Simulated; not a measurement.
# ZrGaSiSe2: a trial structure relaxed

Where does this trial cell of ZrGaSiSe2 go when cell and atoms are let free?

Computed with an electronic-structure code (DFT PBE+D3(BJ), scalar-relativistic, plane waves, PAW, unless a step's input says otherwise).

1 further run of the same task is left out (it didn't finish).

## Step 1: The structure to begin with

It takes space group P3m1 (No. 156, trigonal). The conventional cell has a = 4.024 Å, b = 4.024 Å, c = 21.000 Å, α = 90.00°, β = 90.00°, γ = 120.00°. Zr (site symmetry 3m) is surrounded by 6 Se at 2.75 Å. Ga (site symmetry 3m) has 3 Si at 2.32 Å in its first shell of neighbours. Around Si (site symmetry 3m) lie 3 Ga at 2.32 Å. Se (site symmetry 3m) is surrounded by 3 Zr at 2.75 Å.

As a file:

```cif
data_structure
_symmetry_space_group_name_H-M 'P 1'
_symmetry_Int_Tables_number 1
_cell_length_a 4.0242
_cell_length_b 4.0242
_cell_length_c 21.0000
_cell_angle_alpha 90.000
_cell_angle_beta 90.000
_cell_angle_gamma 120.000
_cell_volume 294.51
loop_
_atom_site_label
_atom_site_type_symbol
_atom_site_fract_x
_atom_site_fract_y
_atom_site_fract_z
_atom_site_occupancy
Zr1 Zr 0.00000 0.00000 0.41125 1
Ga1 Ga 0.00000 0.00000 0.65874 1
Si1 Si 0.66667 0.33333 0.65874 1
Se1 Se 0.66667 0.33333 0.48124 1
Se2 Se 0.33333 0.66667 0.34126 1
```

A structure generator made this guess: two kinds of sheet as a bilayer. Its size is a rough estimate.

It is a sheet, periodic along a and b, with vacuum along c; volumes and pressures of the box carry no meaning, and space groups named for it are those of the box.

## Step 2: The guess as it stands, on a coarse mesh

The input, input.yaml:

```yaml
crystal:
  lattice:
    - [4.02417636, 0.0, 0.0]
    - [-2.01208866, 3.48503885, 0.0]
    - [0.0, 0.0, 21.0]
  atoms:
    - { symbol: Zr, position: [0.0, 0.0, 0.41125] }
    - { symbol: Ga, position: [0.0, 0.0, 0.65873993] }
    - { symbol: Si, position: [0.66666667, 0.33333333, 0.65873993] }
    - { symbol: Se, position: [0.66666667, 0.33333333, 0.48123993] }
    - { symbol: Se, position: [0.33333333, 0.66666667, 0.34126007] }
  periodic: [true, true, false]
basis:
  ecutwfc: 420
kpoints:
  mp_grid: { grid: [6, 6, 1] }
hamiltonian:
  xc: pbe
  dispersion: d3bj
scf:
  occupations: { method: gaussian, width: 0.1 }
  lower_state_search: "off"
output:
  forces: true
  stress: true
  eigenvalues: true
```

Launch:

```bash
dft run input.yaml --threads 1 --pin off --max-ram 2560MiB --backend cpu --events-out ev --progress --plain --runs-dir out
```

The log of the run, cut to the lines that bear on the results:

```text
[...]
SCF converged after 8 iterations
Free energy (F): -19544.466751 eV
[...]
E sigma→0 (E₀):  -19544.463529 eV
Entropy (-TS):   -0.006444 eV (-1.289 meV/atom)
Fermi energy:    -4.820609 eV
[...]
--- Forces (eV/Å), atoms counted from 1 ---
  atom   1  Zr    -0.00000000     0.00000000    -0.05357891
  atom   2  Ga     0.00000000     0.00000000    -0.04392558
  atom   3  Si    -0.00000000    -0.00000000    -0.17249795
  atom   4  Se     0.00000000     0.00000000     0.21549828
  atom   5  Se    -0.00000000    -0.00000000     0.05450107
[...]
--- 2D stress c σ (N/m, compression-positive) ---
       -2.779158       0.000000       0.000000
       -0.000000      -2.779158       0.000000
        0.000000       0.000000       0.000000
  P = ½ c Tr σ = -2.7792 N/m
--- Band table (eV; the first three rows and the last of 7) ---
[...]
```

Wall time 31 s (1 thread of Intel Xeon at 2.50GHz (Skylake/Cascade Lake), shared host); peak memory 0.64 GiB.

Read-out: largest force 0.22 eV/Å, gap on this mesh none (metal). A cheap, loose relaxation comes first.

(Part 1 of 3 ends here.)
